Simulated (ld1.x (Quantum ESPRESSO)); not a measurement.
# Technetium: generating and testing an ultrasoft potential

Task: generate the file, and judge it by its errors in other configurations, its logarithmic derivatives, its ghosts and its cutoff.

Program: ld1.x (Quantum ESPRESSO) 7.5. Reference atom: PBEsol, scalar-relativistic, spherical and spin-unpolarised. All values are calculated.

### Step 1. The design

Typed settings, in words:

```json
{
 "element": "technetium (Tc, Z = 43)",
 "type": "ultrasoft",
 "frozen core": "[Ar] 3d10",
 "valence charge": "15",
 "reference configuration": "4s2 4p6 4d5 5s2 5p0",
 "partial waves": "4s (bound): rcut 1.70, rcutus 2.10 bohr; 5s (bound): rcut 1.70, rcutus 2.10 bohr; 4p (bound): rcut 1.55, rcutus 2.05 bohr; 5p (bound, empty): rcut 1.55, rcutus 2.05 bohr; 4d (bound): rcut 2.00, rcutus 2.35 bohr; 4d channel at -0.05 Ry: rcut 2.00, rcutus 2.35 bohr",
 "local potential": "all-electron potential smoothed inside 2.00 bohr (lloc = -1)",
 "core correction": "a·sin(br)/r model core inside 1.40 bohr",
 "augmentation charge": "PSQ, radius 1.70 bohr"
}
```

### Step 2. Generation

Contents of Tc.in:

```
 &input
   title='Tc', zed=43., rel=1, dft='PBESOL', iswitch=3,
   config='[Kr] 4d5 5s2 5p0',
   nld=3, rlderiv=2.55, eminld=-7.0, emaxld=5.0, deld=0.02
 /
 &inputp
   pseudotype=3, tm=.true., lloc=-1, rcloc=2.00,
   nlcc=.true., rcore=1.40,
   which_augfun='PSQ', rmatch_augfun=1.70,
   file_pseudopw='Tc.UPF', file_wfcaegen='ae.wfc', file_wfcncgen='nc.wfc', file_beta='beta', file_chi='chi', file_wfcusgen='us.wfc'
 /
6
4S  1  0   2.00   0.00  1.70  2.10  0.0
5S  2  0   2.00   0.00  1.70  2.10  0.0
4P  2  1   6.00   0.00  1.55  2.05  0.0
5P  3  1   0.00   0.00  1.55  2.05  0.0
4D  3  2   5.00   0.00  2.00  2.35  0.0
4D  3  2   0.00  -0.05  2.00  2.35  0.0
 &test
   configts(1)='4s2 4p6 4d5 5s2 5p0'
 /
```

Started as:

```bash
ld1.x < Tc.in > Tc.out
```

Output in Tc.out (without the banner and most projector matrices):

```text
     Program LD1 v.7.5
     --------------------------- All-electron run ----------------------------

     Tc
     scalar relativistic calculation

     atomic number is 43.00
     dft =PBESOL   lsd =0 sic =0 latt =0  beta=0.20 tr2=1.0E-14
     Exchange-correlation= PBESOL
                           (   1   4  10   8   0   0   0)
     mesh =1231 r(mesh) = 100.86670 a.u. xmin = -7.00 dx = 0.01250
     1 Ry =  13.60569312 eV, c = 137.03599908

     n l     nl                  e(Ry)          e(Ha)          e(eV)
     1 0     1S 1( 2.00)     -1532.8867      -766.4433    -20855.9854
     2 0     2S 1( 2.00)      -218.7148      -109.3574     -2975.7670
     2 1     2P 1( 6.00)      -195.7862       -97.8931     -2663.8070
     3 0     3S 1( 2.00)       -38.0781       -19.0391      -518.0796
     3 1     3P 1( 6.00)       -30.5531       -15.2766      -415.6966
     4 0     4S 1( 2.00)        -5.3886        -2.6943       -73.3158
     4 1     4P 1( 6.00)        -3.3295        -1.6647       -45.3001
     3 2     3D 1(10.00)       -18.3662        -9.1831      -249.8845
     4 2     4D 1( 5.00)        -0.4903        -0.2451        -6.6704
     5 0     5S 1( 2.00)        -0.3735        -0.1867        -5.0812
     5 1     5P 1( 0.00)        -0.1013        -0.0506        -1.3779

     final scf error:  9.6E-15 reached in  29 iterations

     Etot =   -8566.688916 Ry,   -4283.344458 Ha, -116555.740468 eV

     Ekin =    8845.121608 Ry,    4422.560804 Ha,  120344.010230 eV
     Encl =  -20650.649964 Ry,  -10325.324982 Ha, -280966.406202 eV
     Eh   =    3490.699331 Ry,    1745.349665 Ha,   47493.383882 eV
     Exc  =    -251.859890 Ry,    -125.929945 Ha,   -3426.728378 eV

     normalization and overlap integrals

     s(1S/1S) =  1.000000  <r> =   0.0343  <r2> =    0.0016  r(max) =   0.0224
     s(2S/2S) =  1.000000  <r> =   0.1497  <r2> =    0.0264  r(max) =   0.1257
     s(2P/2P) =  1.000000  <r> =   0.1304  <r2> =    0.0208  r(max) =   0.1004
     s(3S/3S) =  1.000000  <r> =   0.4157  <r2> =    0.1979  r(max) =   0.3730
     s(3P/3P) =  1.000000  <r> =   0.4166  <r2> =    0.2019  r(max) =   0.3638
     s(4S/4S) =  1.000000  <r> =   1.0573  <r2> =    1.2672  r(max) =   0.9525
     s(4P/4P) =  1.000000  <r> =   1.1723  <r2> =    1.5762  r(max) =   1.0266
     s(3D/3D) =  1.000000  <r> =   0.3991  <r2> =    0.1912  r(max) =   0.3131
     s(4D/4D) =  1.000000  <r> =   1.7251  <r2> =    3.6689  r(max) =   1.2697
     s(5S/5S) =  1.000000  <r> =   3.2806  <r2> =   12.3560  r(max) =   2.7218
     s(5P/5P) =  1.000000  <r> =   4.7108  <r2> =   26.2668  r(max) =   3.6284

     ------------------------ End of All-electron run ------------------------

     --------------------- Generating US pseudopotential ---------------------

      Generating local potential from pseudized AE potential:
      Matching radius rcloc =   2.0000

      Local pseudo, rcloc= 1.991 Estimated cut-off energy=     6.32 Ry

      Computing core charge for nlcc:

       r > 1.40 : true rho core
       r < 1.40 : rho core = a sin(br)/r    a=   0.07  b=   2.07

      Integrated core pseudo-charge :   0.05
      Wfc-us  4S rcutus= 2.093  Estimated cut-off energy=    13.19 Ry
      Wfc-us  5S rcutus= 2.093  Estimated cut-off energy=    26.96 Ry
      Wfc-us  4P rcutus= 2.042  Estimated cut-off energy=    20.78 Ry
      Wfc-us  5P rcutus= 2.042  Estimated cut-off energy=    38.92 Ry
      Wfc-us  4D rcutus= 2.372  Estimated cut-off energy=    20.85 Ry
      Wfc-us  4D rcutus= 2.372  Estimated cut-off energy=    25.75 Ry

     Q pseudized with Bessel functions
     Expected ecutrho=     137.2799 due to l1=  2   l2=  2

     ------------------- End of pseudopotential generation -------------------

     [... the all-electron block is printed once more ...]


     Computing logarithmic derivative in   2.54103
     Message from routine run_pseudo:
     Warning: convergence not achieved
     Computing logarithmic derivative in   2.54103
     Computing the partial wave expansion
     R is outside the sphere for l=    0 j= 0.00
     R is outside the sphere for l=    0 j= 0.00
     R is outside the sphere for l=    1 j= 0.00
     R is outside the sphere for l=    1 j= 0.00
     R is outside the sphere for l=    2 j= 0.00
     R is outside the sphere for l=    2 j= 0.00

     ---------------------- Testing the pseudopotential ----------------------

     Tc
     scalar relativistic calculation

     atomic number is 43.00   valence charge is 15.00
     dft =PBESOL   lsd =0 sic =0 latt =0  beta=0.20 tr2=1.0E-14
     mesh =1231 r(mesh) = 100.86670 xmin = -7.00 dx = 0.01250

     n l     nl             e AE (Ry)        e PS (Ry)    De AE-PS (Ry)
     1 0     4S   1( 2.00)       -5.38861       -5.38857       -0.00004
     2 1     4P   1( 6.00)       -3.32950       -3.32946       -0.00004
     3 2     4D   1( 5.00)       -0.49027       -0.49025       -0.00002
     2 0     5S   1( 2.00)       -0.37346       -0.37346       -0.00001
     3 1     5P   1( 0.00)       -0.10128       -0.10128       -0.00000

     eps = 3.0E-12  iter =201

     Etot =   -8566.688916 Ry,   -4283.344458 Ha, -116555.740468 eV
     Etotps =  -161.981447 Ry,     -80.990724 Ha,   -2203.869861 eV

     Ekin =      35.519817 Ry,      17.759908 Ha,     483.271726 eV
     Encl =    -318.242414 Ry,    -159.121207 Ha,   -4329.908629 eV
     Ehrt =     133.149338 Ry,      66.574669 Ha,    1811.589030 eV
     Ecxc =     -16.965097 Ry,      -8.482548 Ha,    -230.821901 eV
     (Ecc =      -0.018811 Ry,      -0.009406 Ha,      -0.255943 eV)
     Epseu=       4.556910 Ry,       2.278455 Ha,      61.999913 eV

     ---------------------- End of pseudopotential test ----------------------
```

It took 3 s on 1 thread of Intel Xeon 6975P-C, shared host. (Generation and the later configuration tests together.)

Partial waves on a coarse radial grid (AE all-electron, PS pseudo):

```csv
r (bohr),5s AE,5s PS
0.118,0.1081,0.2607
0.235,-0.1256,0.4938
0.353,-0.1634,0.6812
0.470,-0.0180,0.8037
0.588,0.1490,0.8552
0.705,0.2557,0.8353
0.822,0.2884,0.7527
0.940,0.2588,0.6203
1.058,0.1865,0.4564
1.175,0.0915,0.2811
1.292,-0.0125,0.1094
1.410,-0.1168,-0.0478
1.528,-0.2144,-0.1817
1.645,-0.3011,-0.2893
1.763,-0.3769,-0.3746
1.880,-0.4403,-0.4404
1.998,-0.4928,-0.4929
2.115,-0.5343,-0.5343
2.232,-0.5663,-0.5663
2.350,-0.5898,-0.5898
2.468,-0.6059,-0.6059
2.585,-0.6152,-0.6152
2.702,-0.6189,-0.6189
2.820,-0.6178,-0.6178
2.938,-0.6126,-0.6126
3.055,-0.6039,-0.6039
```

### Step 3. Configuration tests

Contents of Tc.test.in:

```
 &input
   title='Tc', zed=43., rel=1, dft='PBESOL', iswitch=2,
   config='[Kr] 4d5 5s2 5p0'
 /
 &test
   file_pseudo='Tc.UPF', nconf=8,
   configts(1)='4s2 4p6 4d5 5s2 5p0',
   configts(2)='4s2 4p6 4d5 5s1 5p0',
   configts(3)='4s2 4p6 4d5 5s0 5p0',
   configts(4)='4s2 4p6 4d4 5s0 5p0',
   configts(5)='4s2 4p6 4d4 5s2 5p0',
   configts(6)='4s2 4p6 4d5 5s1.5 5p0',
   configts(7)='4s2 4p6 4d5.5 5s1.5 5p0',
   configts(8)='4s2 4p6 4d5 5s1 5p1'
 /
```

Started as:

```bash
ld1.x < Tc.test.in > Tc.test.out
```

Tc.test.out, the pseudopotential blocks, each with the warnings that came before it:

```text
     Warning: convergence not achieved
     ---------------------- Testing the pseudopotential ----------------------

     Tc
     scalar relativistic calculation

     atomic number is 43.00   valence charge is 15.00
     dft =PBESOL   lsd =0 sic =0 latt =0  beta=0.20 tr2=1.0E-14
     mesh =1231 r(mesh) = 100.86670 xmin = -7.00 dx = 0.01250

     n l     nl             e AE (Ry)        e PS (Ry)    De AE-PS (Ry)
     1 0     4S   1( 2.00)       -5.38861       -5.38857       -0.00004
     2 1     4P   1( 6.00)       -3.32950       -3.32946       -0.00004
     3 2     4D   1( 5.00)       -0.49027       -0.49025       -0.00002
     2 0     5S   1( 2.00)       -0.37346       -0.37346       -0.00001
     3 1     5P   1( 0.00)       -0.10128       -0.10128       -0.00000

     eps = 2.1E-12  iter =201

     Etot =   -8566.688916 Ry,   -4283.344458 Ha, -116555.740469 eV
     Etotps =  -161.981447 Ry,     -80.990724 Ha,   -2203.869861 eV

     Ekin =      35.519817 Ry,      17.759908 Ha,     483.271726 eV
     Encl =    -318.242414 Ry,    -159.121207 Ha,   -4329.908629 eV
     Ehrt =     133.149338 Ry,      66.574669 Ha,    1811.589030 eV
     Ecxc =     -16.965097 Ry,      -8.482548 Ha,    -230.821901 eV
     (Ecc =      -0.018811 Ry,      -0.009406 Ha,      -0.255943 eV)
     Epseu=       4.556910 Ry,       2.278455 Ha,      61.999913 eV

     ---------------------- End of pseudopotential test ----------------------

     Warning: convergence not achieved
     ---------------------- Testing the pseudopotential ----------------------

     Tc
     [...]
     n l     nl             e AE (Ry)        e PS (Ry)    De AE-PS (Ry)
     1 0     4S   1( 2.00)       -5.94560       -5.94856        0.00296
     2 1     4P   1( 6.00)       -3.88753       -3.88882        0.00129
     3 2     4D   1( 5.00)       -1.03749       -1.03708       -0.00041
     2 0     5S   1( 1.00)       -0.84008       -0.84059        0.00051
     3 1     5P   1( 0.00)       -0.50251       -0.50161       -0.00090

     eps = 5.2E-13  iter =201

     Etot =   -8566.086543 Ry,   -4283.043271 Ha, -116547.544766 eV
     Etotps =  -161.378773 Ry,     -80.689387 Ha,   -2195.670062 eV
     dEtot_ae =       0.602373 Ry
     dEtot_ps =       0.602674 Ry,   Delta E=      -0.000301 Ry

     [...]
     ---------------------- End of pseudopotential test ----------------------

     Warning: convergence not achieved
     ---------------------- Testing the pseudopotential ----------------------

     Tc
     [...]
     n l     nl             e AE (Ry)        e PS (Ry)    De AE-PS (Ry)
     1 0     4S   1( 2.00)       -6.58101       -6.58858        0.00757  !
     2 1     4P   1( 6.00)       -4.52292       -4.52630        0.00338
     3 2     4D   1( 5.00)       -1.65310       -1.65229       -0.00081
     2 0     5S   1( 0.00)       -1.34717       -1.34895        0.00178
     3 1     5P   1( 0.00)       -0.95185       -0.94917       -0.00268

     eps = 4.3E-13  iter =201

     Etot =   -8564.995815 Ry,   -4282.497908 Ha, -116532.704661 eV
     Etotps =  -160.286809 Ry,     -80.143405 Ha,   -2180.813137 eV
     dEtot_ae =       1.693101 Ry
     dEtot_ps =       1.694638 Ry,   Delta E=      -0.001537 Ry

     [...]
     ---------------------- End of pseudopotential test ----------------------

     Warning: convergence not achieved
     ---------------------- Testing the pseudopotential ----------------------

     Tc
     [...]
     n l     nl             e AE (Ry)        e PS (Ry)    De AE-PS (Ry)
     1 0     4S   1( 2.00)       -7.61358       -7.61514        0.00156
     2 1     4P   1( 6.00)       -5.53615       -5.53530       -0.00085
     3 2     4D   1( 4.00)       -2.58222       -2.57970       -0.00252
     2 0     5S   1( 0.00)       -2.02983       -2.03064        0.00082
     3 1     5P   1( 0.00)       -1.55725       -1.55922        0.00198

     eps = 2.0E-12  iter =201

     Etot =   -8562.887121 Ry,   -4281.443561 Ha, -116504.014420 eV
     Etotps =  -158.179498 Ry,     -79.089749 Ha,   -2152.141714 eV
     dEtot_ae =       3.801794 Ry
     dEtot_ps =       3.801949 Ry,   Delta E=      -0.000154 Ry

     [...]
     ---------------------- End of pseudopotential test ----------------------
```

4 tests gave no usable energy difference (4s2 4p6 4d4 5s2 5p0; 4s2 4p6 4d5 5s1.5 5p0; 4s2 4p6 4d5.5 5s1.5 5p0; 4s2 4p6 4d5 5s1 5p1); the test run stopped with "negative rho".

The tests as a table, with energies relative to 4s2 4p6 4d5 5s2 5p0. A star marks tests that logged a warning.

```tsv
valence configuration	charge	ΔE all-electron (eV)	error AE − PS (meV)
4s2 4p6 4d5 5s1 5p0 *	+1	8.196	-4.1
4s2 4p6 4d5 5s0 5p0 *	+2	23.036	-21
4s2 4p6 4d4 5s0 5p0 *	+3	51.726	-2.1
```

### Step 4. Scattering by logarithmic derivatives

Taken from the files of the generation run. The phase is arctan(r·u′/u) with u = r·R, unwrapped, with energies in Ry. A pole is an energy at which the radial function vanishes at the test radius. The pseudo phase is shifted by a multiple of π to meet the all-electron one at the reference energy. Levels narrower than the energy grid can be missing from the poles. Left out: s, p, where the overlap operator is not positive , so their phases aren't trusted. The last column is the largest difference on the grid between −1 and +1 Ry.

| channel | radius (bohr) | reference (Ry) | poles AE | poles PS | window around the reference with phases within 0.05 rad (Ry) | largest difference near zero (rad) |
| --- | --- | --- | --- | --- | --- | --- |
| d | 2.54 | -0.49 | -0.03 | -0.03 | the whole range | 0.000 |

Phases (rad) along the scan:

```csv
E (Ry),d AE,d PS
-7.00,1.421,1.421
-6.48,1.414,1.414
-5.96,1.407,1.407
-5.44,1.399,1.399
-4.92,1.390,1.390
-4.40,1.379,1.379
-3.88,1.365,1.365
-3.36,1.347,1.347
-2.84,1.324,1.324
-2.32,1.289,1.289
-1.80,1.231,1.231
-1.28,1.095,1.095
-0.76,0.298,0.297
-0.24,-1.436,-1.436
0.28,-1.675,-1.675
0.80,-1.790,-1.790
1.32,-1.904,-1.904
1.84,-2.085,-2.083
2.36,-2.507,-2.497
2.88,-3.494,-3.462
3.40,-4.170,-4.150
3.92,-4.419,-4.405
4.44,-4.537,-4.525
4.96,-4.606,-4.596
```

### Step 5. Plane-wave convergence, by spherical Bessel functions

This step uses the generator's waves and projectors in a separate script. Basis: spherical Bessel functions vanishing at 20 bohr, q² up to the cutoff; potential fixed at the reference.

No cutoffs are read. The overlap operator is not positive in s, p (lowest eigenvalue -0.013), so the test is not defined there. The ghost test is not conclusive.

### Step 6. Results

| quantity | value |
| --- | --- |
| cutoffs | not determined |
| bound ghosts | not determined |
| largest test error (AE − PS) | -21 meV, for 4s2 4p6 4d5 5s0 5p0 (one of 4 tests with a warning) (4 tests unsolved) |
| largest phase difference near zero energy, channels read | 0.000 rad |
| lowest eigenvalue of the overlap (Bessel basis) | -0.013 (s) |
| density cutoff estimated by the generator | 137 Ry |

The overlap operator is not positive definite in s, p, so a plane-wave run would break down once the basis is large enough. The worst unpolarised test, 4s2 4p6 4d5 5s0 5p0, is off by 21 meV on 23.0 eV; by total energies transferability rates as good where solved. The test run broke off, so later configurations gave nothing; the verdict rests on few tests. No cutoffs are read. Ghosts could not be judged. Near zero energy the phases of the channels with partial waves that could be evaluated agree within 0.001 rad. These are tests on the free atom; a crystal test is still owed.
